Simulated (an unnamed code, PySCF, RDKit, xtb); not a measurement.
**C3H3F3OS2: which of the isomers drawn lies lowest?**

A sample of isomers of C3H3F3OS2 is drawn. Aim: find which of them has the lowest free energy at 298.15 K, then its properties. The sample is small against all isomers, and the most stable one of this formula need not be in it.

The funnel: GFN2-xTB relaxations, single points with a density functional, relaxations at PBE0-D3(BJ)/def2-SVP, harmonic vibrations (at GFN2-xTB), and a last energy at a higher level. All values are calculated.

### Step 1. Candidates

Isomers were taken from a list of plausible structures; this is a sample, not all of them. That gives 4 candidates.

```tsv
label	SMILES	spin
c181	O=[SH]C(=S)CC(F)(F)F	singlet
c561	C[S@](=O)C(=S)C(F)(F)F	singlet
c722	O=[SH]CC(=S)C(F)(F)F	singlet
c889	O=[SH]C(=S)C(F)(F)CF	singlet
```

Candidates are built by distance geometry, with a force field where one applies, in up to four conformers (letters a to d).

### Step 2. Cheap relaxation of all starts

All 12 starts are relaxed the same way. One of them, c181b (taken from a list of plausible isomers, embedded by distance geometry and MMFF94), in full:

start.xyz

```xyz
12
c181b
C     -1.765795     0.263661    -1.029937
C     -0.578332    -0.215045    -0.277930
C     -1.007059    -0.590074     1.123966
F     -1.788407    -1.661000     1.188407
F      0.116195    -0.884692     1.861461
F     -1.584110     0.472224     1.731793
O     -1.092449     2.643640    -0.159104
S     -2.237724     1.982467    -0.847790
S     -2.761111    -0.691431    -1.989911
H     -3.076005     1.893368     0.197166
H     -0.189179    -1.133856    -0.763195
H      0.202701     0.487320    -0.285802
```

Launch:

```
$ xtb start.xyz --gfn 2 --opt
```

Standard output, shortened:

```text
* xtb version 6.7.1
[...]
          :  # basis functions                  51          :
[...]
          :  # electrons                        54          :
[...]
          :  Hamiltonian                  GFN2-xTB          :
[...]
          :  net charge                          0          :
          :  unpaired electrons                  0          :
[...]
   *** convergence criteria satisfied after 13 iterations ***
[...]
   *** GEOMETRY OPTIMIZATION CONVERGED AFTER 17 ITERATIONS ***
[...]
   *** convergence criteria satisfied after 3 iterations ***
[...]
         ::                     SUMMARY                     ::
         :::::::::::::::::::::::::::::::::::::::::::::::::::::
         :: total energy             -32.653434152673 Eh    ::
         :: gradient norm              0.000545824434 Eh/a0 ::
         :: HOMO-LUMO gap              1.275486685200 eV    ::
         ::.................................................::
         :: SCC energy               -32.809713990822 Eh    ::
         :: -> isotropic ES            0.078439221293 Eh    ::
         :: -> anisotropic ES          0.003652092454 Eh    ::
         :: -> anisotropic XC         -0.015013642966 Eh    ::
         :: -> dispersion             -0.011103531650 Eh    ::
         :: repulsion energy           0.156279838149 Eh    ::
         :: add. restraining           0.000000000000 Eh    ::
         :: total charge               0.000000000000 e     ::
         :::::::::::::::::::::::::::::::::::::::::::::::::::::
[...]
        27        2.0000           -0.3994256             -10.8689 (HOMO)
        28                         -0.3525524              -9.5934 (LUMO)
[...]
     #   Z          covCN         q      C6AA      α(0)
     1   6 C        2.922     0.029    27.345     8.575
     2   6 C        3.858    -0.084    22.061     6.680
     3   6 C        3.332     0.494    17.226     6.581
     4   9 F        0.791    -0.194    11.174     3.949
     5   9 F        0.791    -0.193    11.163     3.947
     6   9 F        0.791    -0.201    11.250     3.962
     7   8 O        0.860    -0.452    22.756     6.396
     8  16 S        2.874     0.398   125.875    18.883
     9  16 S        1.125    -0.114   143.981    20.291
    10   1 H        0.914     0.092     1.860     2.133
    11   1 H        0.924     0.104     1.747     2.067
    12   1 H        0.923     0.121     1.607     1.983
[...]
     #   Z sym  total        # sym  WBO       # sym  WBO       # sym  WBO
 ---------------------------------------------------------------------------
     1   6 C    3.954 --     9 S    1.888     2 C    1.038     8 S    0.896
     2   6 C    3.977 --     1 C    1.038    11 H    0.946    12 H    0.941
                             3 C    0.933
     3   6 C    3.842 --     5 F    0.957     4 F    0.956     6 F    0.950
                             2 C    0.933
     4   9 F    1.087 --     3 C    0.956
     5   9 F    1.088 --     3 C    0.957
     6   9 F    1.078 --     3 C    0.950
     7   8 O    2.044 --     8 S    1.854
     8  16 S    3.748 --     7 O    1.854     1 C    0.896    10 H    0.879
     9  16 S    2.119 --     1 C    1.888
    10   1 H    0.992 --     8 S    0.879
    11   1 H    0.989 --     2 C    0.946
[...]
molecular dipole:
                 x           y           z       tot (Debye)
 q only:       -0.421       0.095      -0.914
   full:       -0.238       0.057      -0.697       1.879
molecular quadrupole (traceless):
[...]
          | TOTAL ENERGY              -32.653434152673 Eh   |
          | GRADIENT NORM               0.000545824434 Eh/α |
          | HOMO-LUMO GAP               1.275486685200 eV   |
           -------------------------------------------------
[...]
```

### Step 3. The minima found

12 of the 12 relaxations converged; 1 ended on a minimum already found. 11 distinct structures remain:

```tsv
label	start	SMILES after	spin	energy (kcal/mol)
c181b	drawn	O=[SH]C(=S)CC(F)(F)F	singlet	0.0
c181a	drawn	O=[SH]C(=S)CC(F)(F)F	singlet	0.4
c722c	drawn	O=[SH]CC(=S)C(F)(F)F	singlet	1.6
c722b	drawn	O=[SH]CC(=S)C(F)(F)F	singlet	2.5
c722a	drawn	O=[SH]CC(=S)C(F)(F)F	singlet	2.9
c561b	drawn	C[S@](=O)C(=S)C(F)(F)F	singlet	4.4
c561a	drawn	C[S@](=O)C(=S)C(F)(F)F	singlet	4.9
c181c	drawn	O=[SH]C(=S)CC(F)(F)F	singlet	7.1
c889c	drawn	O=[SH]C(=S)C(F)(F)CF	singlet	13.6
c889b	drawn	O=[SH]C(=S)C(F)(F)CF	singlet	16.3
c889a	drawn	O=[SH]C(=S)C(F)(F)CF	singlet	16.5
```

### Step 4. Single points on the low minima

A choice of the minima (the low ones first, few conformers of a pattern, up to a cap) and the lowest that fell apart get a single point at r2SCAN-D4/def2-SVP on the tight-binding geometry, and one at HF/STO-3G for comparison. The lowest singlets are also tried as triplets at the same geometry (label ending in t). Within 30 kcal/mol but not screened, among others: c722a, c181c, c889a. The first, c181b:

input.yaml

```yaml
crystal:
  periodic: [false, false, false]
  atoms:
    - {symbol: C, position_ang: [-1.863644, 0.241737, -0.985847]}
    - {symbol: C, position_ang: [-0.628586, -0.158745, -0.254654]}
    - {symbol: C, position_ang: [-0.975823, -0.679580, 1.136589]}
    - {symbol: F, position_ang: [-1.651107, -1.833546, 1.100204]}
    - {symbol: F, position_ang: [0.123401, -0.896970, 1.864638]}
    - {symbol: F, position_ang: [-1.736704, 0.185888, 1.821843]}
    - {symbol: O, position_ang: [-0.930859, 2.666935, -0.398581]}
    - {symbol: S, position_ang: [-2.134392, 2.094013, -0.985500]}
    - {symbol: S, position_ang: [-2.880479, -0.731935, -1.759170]}
    - {symbol: H, position_ang: [-3.009000, 1.904267, 0.108134]}
    - {symbol: H, position_ang: [-0.085107, -0.949318, -0.775991]}
    - {symbol: H, position_ang: [0.011026, 0.723835, -0.122542]}
basis:
  gaussian:
    orbitals: def2-SVP
hamiltonian:
  xc: {name: r2SCAN}
  dispersion: d4
scf:
  lower_state_search: off
```

Launch:

```
$ dft run input.yaml --threads 2 --pin off --max-ram 5220MiB --events-out events.jsonl --progress --plain --runs-dir runs
```

Standard output, shortened:

```text
Warning: RAYON_NUM_THREADS=2 ignored (pool sized by the plan → 2); use --threads N
Functional definition: r2SCAN
  name "r2SCAN"
[...]
1645 factors; their error is unknown
[...]
mean field -35001.62216436 eV, -1286.2858895885 hartree, gradient 9.2e-6 eV, S^2 0.000000; 0 other end points of the search recorded, 0 dependent functions left out
reference -35001.62217145 eV, -1286.2858898491 hartree; 44, 44 occupied and 105, 105 virtual orbitals, 1645 factors
Total energy: -35001.72368913 eV, -1286.2896205550 hartree
Checks for a lower state left out: stability, starts, cluster_reference, orbital_swaps, neighbouring_geometries, increment
```

Wall time 2 s (2 threads of Intel Xeon 6975P-C (Granite Rapids), shared host); peak memory 0.22 GiB.

Relative energies in kcal/mol, each column from its lowest structure that stays in one piece:

```tsv
label	SMILES	spin	GFN2-xTB	HF/STO-3G	r2SCAN-D4/def2-SVP
c181a	O=[SH]C(=S)CC(F)(F)F	singlet	0.4	2.2	0.0
c181b	O=[SH]C(=S)CC(F)(F)F	singlet	0.0	1.9	0.3
c561b	C[S@](=O)C(=S)C(F)(F)F	singlet	4.4	0.0	3.3
c722c	O=[SH]CC(=S)C(F)(F)F	singlet	1.6	2.4	4.7
c561a	C[S@](=O)C(=S)C(F)(F)F	singlet	4.9	1.7	4.9
c722b	O=[SH]CC(=S)C(F)(F)F	singlet	2.5	8.9	6.1
c889c	O=[SH]C(=S)C(F)(F)CF	singlet	13.6	20.9	23.8
c889b	O=[SH]C(=S)C(F)(F)CF	singlet	16.3	21.2	25.5
c181at	O=[SH]C(=S)CC(F)(F)F	triplet	–	–	38.2
c561bt	C[S@](=O)C(=S)C(F)(F)F	triplet	–	–	39.0
```

### Step 5. Refinement at PBE0-D3(BJ)/def2-SVP

3 candidates are relaxed at PBE0-D3(BJ)/def2-SVP (chosen among the lowest in one piece, one conformer a pattern). The first, c181a:

input.yaml

```yaml
basis:
  gaussian:
    orbitals: def2-SVP
crystal:
  periodic: [false, false, false]
  atoms:
    - symbol: C
      position_ang: [-2.005939, 0.987469, 1.037275]
    - symbol: C
      position_ang: [-1.983865, 0.520060, -0.376639]
    - symbol: C
      position_ang: [-0.667222, 0.908403, -1.045101]
    - symbol: F
      position_ang: [-0.558143, 0.359488, -2.258979]
    - symbol: F
      position_ang: [-0.552021, 2.231320, -1.208622]
    - symbol: F
      position_ang: [0.397168, 0.515209, -0.336481]
    - symbol: O
      position_ang: [-1.352422, -1.553329, 1.463818]
    - symbol: S
      position_ang: [-1.341925, -0.304942, 2.211762]
    - symbol: S
      position_ang: [-2.408945, 2.456114, 1.551261]
    - symbol: H
      position_ang: [-2.589094, -0.275990, 2.878141]
    - symbol: H
      position_ang: [-2.040129, -0.576598, -0.394869]
    - symbol: H
      position_ang: [-2.793403, 0.961176, -0.961439]
hamiltonian:
  xc: pbe0
  dispersion: d3bj
scf:
  lower_state_search: "off"
relax:
  f_tol: 0.006
```

Launch:

```
$ dft run input.yaml --threads 2 --pin off --max-ram 5220MiB --events-out events.jsonl --progress --plain --runs-dir runs
```

Standard output, shortened:

```text
Warning: RAYON_NUM_THREADS=2 ignored (pool sized by the plan → 2); use --threads N
[...]
Functional definition: PBE0
  name "PBE0"
[...]
1575 factors; integrals over basis functions are off by at most 3.3e-4 eV
[...]
mean field -34988.10146925 eV, -1285.7890132079 hartree, gradient 3.6e-6 eV, S^2 0.000000; 0 other end points of the search recorded, 0 dependent functions left out
[...]
reference -34988.10148789 eV, -1285.7890138930 hartree; 44, 44 occupied and 105, 105 virtual orbitals, 1575 factors
relax step   1: F+E_penalty+E_count = -34988.42953676 eV  Δ(F+E_penalty+E_count) = +0.000e0 eV  max|allowed force component| = 2.313e0 eV/Å  Δτ_max = 0.0000 Å  (19 SCF iters, accepted)
[...]
relax step   3: F+E_penalty+E_count = -34988.55542065 eV  Δ(F+E_penalty+E_count) = -1.507e-2 eV  max|allowed force component| = 1.862e-1 eV/Å  Δτ_max = 0.0356 Å  (24 SCF iters, accepted)
[...]
Atom 3 at    -0.569230     0.360645    -2.260196 Å, force    -0.000162    -0.000286    -0.001536 eV/Å
Atom 4 at    -0.520893     2.218275    -1.174159 Å, force     0.000576     0.001052     0.000568 eV/Å
Atom 5 at     0.376446     0.457623    -0.322804 Å, force    -0.002367     0.000803    -0.001514 eV/Å
Atom 6 at    -1.295085    -1.601142     1.466950 Å, force    -0.000412    -0.002447    -0.001260 eV/Å
Atom 7 at    -1.358939    -0.281637     2.167437 Å, force    -0.000101     0.002974     0.002036 eV/Å
Atom 8 at    -2.488673     2.427586     1.592057 Å, force    -0.000374     0.001980     0.001403 eV/Å
Atom 9 at    -2.526059    -0.202649     2.915819 Å, force     0.000772    -0.000467    -0.001518 eV/Å
Atom 10 at    -2.054546    -0.568554    -0.419833 Å, force     0.000353    -0.000250     0.000788 eV/Å
Atom 11 at    -2.780628     0.995619    -0.982896 Å, force     0.000809    -0.000143    -0.000112 eV/Å
Dipole moment:    -0.439044     0.227398     0.203985 e Å
Checks for a lower state left out: stability, starts, cluster_reference, orbital_swaps, neighbouring_geometries, increment
```

Run time: 31 s. Hardware: 2 threads of Intel Xeon 6975P-C (Granite Rapids), shared host; peak memory 0.45 GiB.

Energy change by step (eV): 0.0000, -0.1108, -0.1259, -0.1276, -0.1285, -0.1288, -0.1290, -0.1274, -0.1291, -0.1292, -0.1292.

After the run. Bond lengths: C1–C2 1.491 Å, C2–C3 1.518 Å, C3–F4 1.330 Å, C3–F5 1.331 Å, C3–F6 1.336 Å, C1–S8 1.845 Å, O7–S8 1.495 Å, C1–S9 1.608 Å, S8–H10 1.389 Å, C2–H11 1.104 Å, C2–H12 1.098 Å. Some angles: C1–C2–C3 112.0°, C2–C1–S8 111.2°, C2–C1–S9 128.7°, S8–C1–S9 119.9°, C2–C3–F4 110.4°, C2–C3–F5 111.6°, C2–C3–F6 111.1°, F4–C3–F5 107.9°, F4–C3–F6 108.1°, F5–C3–F6 107.6°.

### Step 6. The relaxed candidates

```tsv
label	spin	r2SCAN-D4/def2-SVP (kcal/mol)	PBE0-D3(BJ)/def2-SVP, relaxed (kcal/mol)	time
c181a	singlet	0.0	0.0	31 s
c722c	singlet	4.7	4.6	25 s
c561b	singlet	3.3	5.1	37 s
```

c181a: Bond lengths: C1–C2 1.491 Å, C2–C3 1.518 Å, C3–F4 1.330 Å, C3–F5 1.331 Å, C3–F6 1.336 Å, C1–S8 1.845 Å, O7–S8 1.495 Å, C1–S9 1.608 Å, S8–H10 1.389 Å, C2–H11 1.104 Å, C2–H12 1.098 Å. Some angles: C1–C2–C3 112.0°, C2–C1–S8 111.2°, C2–C1–S9 128.7°, S8–C1–S9 119.9°, C2–C3–F4 110.4°, C2–C3–F5 111.6°, C2–C3–F6 111.1°, F4–C3–F5 107.9°, F4–C3–F6 108.1°, F5–C3–F6 107.6°.

c722c: Bond lengths: C1–C2 1.470 Å, C2–C3 1.520 Å, C3–F4 1.338 Å, C3–F5 1.348 Å, C3–F6 1.316 Å, C1–S8 1.900 Å, O7–S8 1.493 Å, C2–S9 1.617 Å, S8–H10 1.389 Å, C1–H11 1.101 Å, C1–H12 1.098 Å. Some angles: C1–C2–C3 115.4°, C1–C2–S9 121.4°, C3–C2–S9 122.7°, C2–C1–S8 106.8°, C2–C3–F4 109.6°, C2–C3–F5 110.3°, C2–C3–F6 113.6°, F4–C3–F5 106.6°, F4–C3–F6 108.4°, F5–C3–F6 108.0°. A long bond or contact: O7–S9 2.944 Å.

c561b: Bond lengths: C2–C3 1.520 Å, C3–F4 1.320 Å, C3–F5 1.334 Å, C3–F6 1.340 Å, C1–S8 1.824 Å, C2–S8 1.842 Å, O7–S8 1.486 Å, C2–S9 1.597 Å, C1–H10 1.098 Å, C1–H11 1.098 Å, C1–H12 1.098 Å. Some angles: C2–C3–F4 112.8°, C2–C3–F5 109.7°, C2–C3–F6 110.3°, F4–C3–F5 108.4°, F4–C3–F6 108.1°, F5–C3–F6 107.4°, C3–C2–S8 115.9°, C3–C2–S9 124.5°, S8–C2–S9 119.4°, C1–S8–C2 95.6°.

### Step 7. Vibrations and thermal terms

The lowest few in one piece go on as finalists. In this search the thermal terms come from GFN2-xTB at its own nearest minimum. The first, c181a:

start.xyz

```xyz
12
c181a
C     -2.047151     0.990340     1.021132
C     -1.976376     0.532600    -0.396035
C     -0.654808     0.899674    -1.047344
F     -0.569230     0.360645    -2.260196
F     -0.520893     2.218275    -1.174159
F      0.376446     0.457623    -0.322804
O     -1.295085    -1.601142     1.466950
S     -1.358939    -0.281637     2.167437
S     -2.488673     2.427586     1.592057
H     -2.526059    -0.202649     2.915819
H     -2.054546    -0.568554    -0.419833
H     -2.780628     0.995619    -0.982896
```

Launch:

```
$ xtb start.xyz --gfn 2 --ohess tight
```

Standard output, shortened:

```text
* xtb version 6.7.1
[...]
          :  # basis functions                  51          :
[...]
          :  # electrons                        54          :
[...]
          :  Hamiltonian                  GFN2-xTB          :
[...]
          :  net charge                          0          :
          :  unpaired electrons                  0          :
[...]
   *** convergence criteria satisfied after 12 iterations ***
[...]
   *** GEOMETRY OPTIMIZATION CONVERGED AFTER 14 ITERATIONS ***
[...]
   *** convergence criteria satisfied after 3 iterations ***
[...]
         ::                     SUMMARY                     ::
         :::::::::::::::::::::::::::::::::::::::::::::::::::::
         :: total energy             -32.652876782499 Eh    ::
         :: gradient norm              0.000159013590 Eh/a0 ::
         :: HOMO-LUMO gap              1.262741163739 eV    ::
         ::.................................................::
         :: SCC energy               -32.809314589022 Eh    ::
         :: -> isotropic ES            0.078328387136 Eh    ::
         :: -> anisotropic ES          0.003984881270 Eh    ::
         :: -> anisotropic XC         -0.015119771697 Eh    ::
         :: -> dispersion             -0.011102707953 Eh    ::
         :: repulsion energy           0.156437806524 Eh    ::
         :: add. restraining           0.000000000000 Eh    ::
         :: total charge              -0.000000000000 e     ::
         :::::::::::::::::::::::::::::::::::::::::::::::::::::
[...]
        27        2.0000           -0.3993695             -10.8674 (HOMO)
        28                         -0.3529648              -9.6047 (LUMO)
[...]
molecular dipole:
                 x           y           z       tot (Debye)
 q only:       -0.908       0.227       0.826
   full:       -1.031       0.088       0.643       3.097
molecular quadrupole (traceless):
[...]
          | TOTAL ENERGY              -32.652876782500 Eh   |
          | TOTAL ENTHALPY            -32.582941211163 Eh   |
          | TOTAL FREE ENERGY         -32.630260551481 Eh   |
          | GRADIENT NORM               0.000158969056 Eh/α |
[...]
```

### Step 8. Zero-point energy and free-energy terms

As xtb prints them, at 298.15 K, with its own treatment of low modes:

```tsv
label	SMILES	spin	lowest mode (cm⁻¹)	zero-point (kcal/mol)	G − E (kcal/mol)
c181a	O=[SH]C(=S)CC(F)(F)F	singlet	29	37.1	14.2
c722c	O=[SH]CC(=S)C(F)(F)F	singlet	25	37.2	14.6
c561b	C[S@](=O)C(=S)C(F)(F)F	singlet	29	37.9	14.8
```

### Step 9. Energies at the top level

Single points at CCSD(T)/def2-SVP + MP2/def2-TZVPP - MP2/def2-SVP on the refined geometries decide the order.

c181a, CCSD(T)/def2-SVP:

input.yaml

```yaml
crystal:
  periodic: [false, false, false]
  atoms:
    - {symbol: C, position_ang: [-2.047151, 0.990340, 1.021132]}
    - {symbol: C, position_ang: [-1.976376, 0.532600, -0.396035]}
    - {symbol: C, position_ang: [-0.654808, 0.899674, -1.047344]}
    - {symbol: F, position_ang: [-0.569230, 0.360645, -2.260196]}
    - {symbol: F, position_ang: [-0.520893, 2.218275, -1.174159]}
    - {symbol: F, position_ang: [0.376446, 0.457623, -0.322804]}
    - {symbol: O, position_ang: [-1.295085, -1.601142, 1.466950]}
    - {symbol: S, position_ang: [-1.358939, -0.281637, 2.167437]}
    - {symbol: S, position_ang: [-2.488673, 2.427586, 1.592057]}
    - {symbol: H, position_ang: [-2.526059, -0.202649, 2.915819]}
    - {symbol: H, position_ang: [-2.054546, -0.568554, -0.419833]}
    - {symbol: H, position_ang: [-2.780628, 0.995619, -0.982896]}
basis:
  gaussian:
    orbitals: def2-SVP
correlation:
  method: ccsd_t
  frozen_orbitals: {O: 1, C: 1, F: 1, H: 0, S: 5}
```

Launch:

```
$ dft run input.yaml --threads 2 --pin off --max-ram 5220MiB --events-out events.jsonl --progress --plain --runs-dir runs
```

Standard output, shortened:

```text
Warning: RAYON_NUM_THREADS=2 ignored (pool sized by the plan → 2); use --threads N
Functional definition: HF
  name "HF"
[...]
1430 factors; integrals over basis functions are off by at most 1.2e-3 eV
[...]
mean field -34908.12975153 eV, -1282.8501067887 hartree, gradient 5.0e-6 eV, S^2 0.000000; 0 other end points of the search recorded, 0 dependent functions left out; unrestricted orbitals would lower it
17 core orbitals not correlated: weight in the atoms' cores, before any rotation towards them, 1.000 or more for the frozen orbitals, at most 0.000 for the correlated occupied ones
reference -34908.12975153 eV, -1282.8501067887 hartree; 27, 27 occupied and 105, 105 virtual orbitals, 1430 factors
second order -38.18322525 eV of doubles, -0.00000000 eV of singles
cycle   1  -38.11921687 eV  change    6.4e-2 eV  update   1.7e-1
[...]
cycle  12  -39.37625482 eV  change   -1.1e-5 eV  update   5.4e-5
perturbative correction -1.20880334 eV, -0.0444227034 hartree
Total energy: -34948.71480969 eV, -1284.3415801665 hartree
```

Run time: 29 s. Hardware: 2 threads of Intel Xeon 6975P-C (Granite Rapids), shared host; peak memory 1.5 GiB.

### Step 10. c181a at MP2/def2-TZVPP

Edit input.yaml of step 9 so:

```diff
@@ -17,5 +17,6 @@
   gaussian:
-    orbitals: def2-SVP
+    orbitals: def2-TZVPP
+total_charge: 0
 correlation:
-  method: ccsd_t
+  method: mp2
   frozen_orbitals: {O: 1, C: 1, F: 1, H: 0, S: 5}
```

Launch:

```
$ dft run input.yaml --threads 2 --pin off --max-ram 5220MiB --events-out events.jsonl --progress --plain --runs-dir runs
```

Standard output:

```text
Warning: RAYON_NUM_THREADS=2 ignored (pool sized by the plan → 2); use --threads N
Functional definition: HF
  name "HF"
  exchange = exact_x
  correlation = 0
2149 factors; integrals over basis functions are off by at most 1.1e-3 eV
mean field evaluation 1: about -34924.4210 eV, gradient 6.0e1 eV
mean field evaluation 2: about -34924.9502 eV, gradient 6.1e1 eV
mean field evaluation 4: about -34932.4456 eV, gradient 7.8e0 eV
mean field evaluation 8: about -34932.6580 eV, gradient 8.7e-1 eV
mean field evaluation 16: about -34932.6633 eV, gradient 2.4e-6 eV
mean field -34932.66328611 eV, -1283.7516975549 hartree, gradient 2.6e-6 eV, S^2 0.000000; 0 other end points of the search recorded, 0 dependent functions left out; unrestricted orbitals would lower it
17 core orbitals not correlated: weight in the atoms' cores, before any rotation towards them, 1.000 or more for the frozen orbitals, at most 0.000 for the correlated occupied ones
reference -34932.66328611 eV, -1283.7516975549 hartree; 27, 27 occupied and 299, 299 virtual orbitals, 2149 factors
second order -49.46731751 eV of doubles, -0.00000000 eV of singles
Total energy: -34982.13060362 eV, -1285.5695879433 hartree
```

Wall time 14 s (2 threads of Intel Xeon 6975P-C (Granite Rapids), shared host); peak memory 1.3 GiB.

(Part 1 of 2 ends here.)
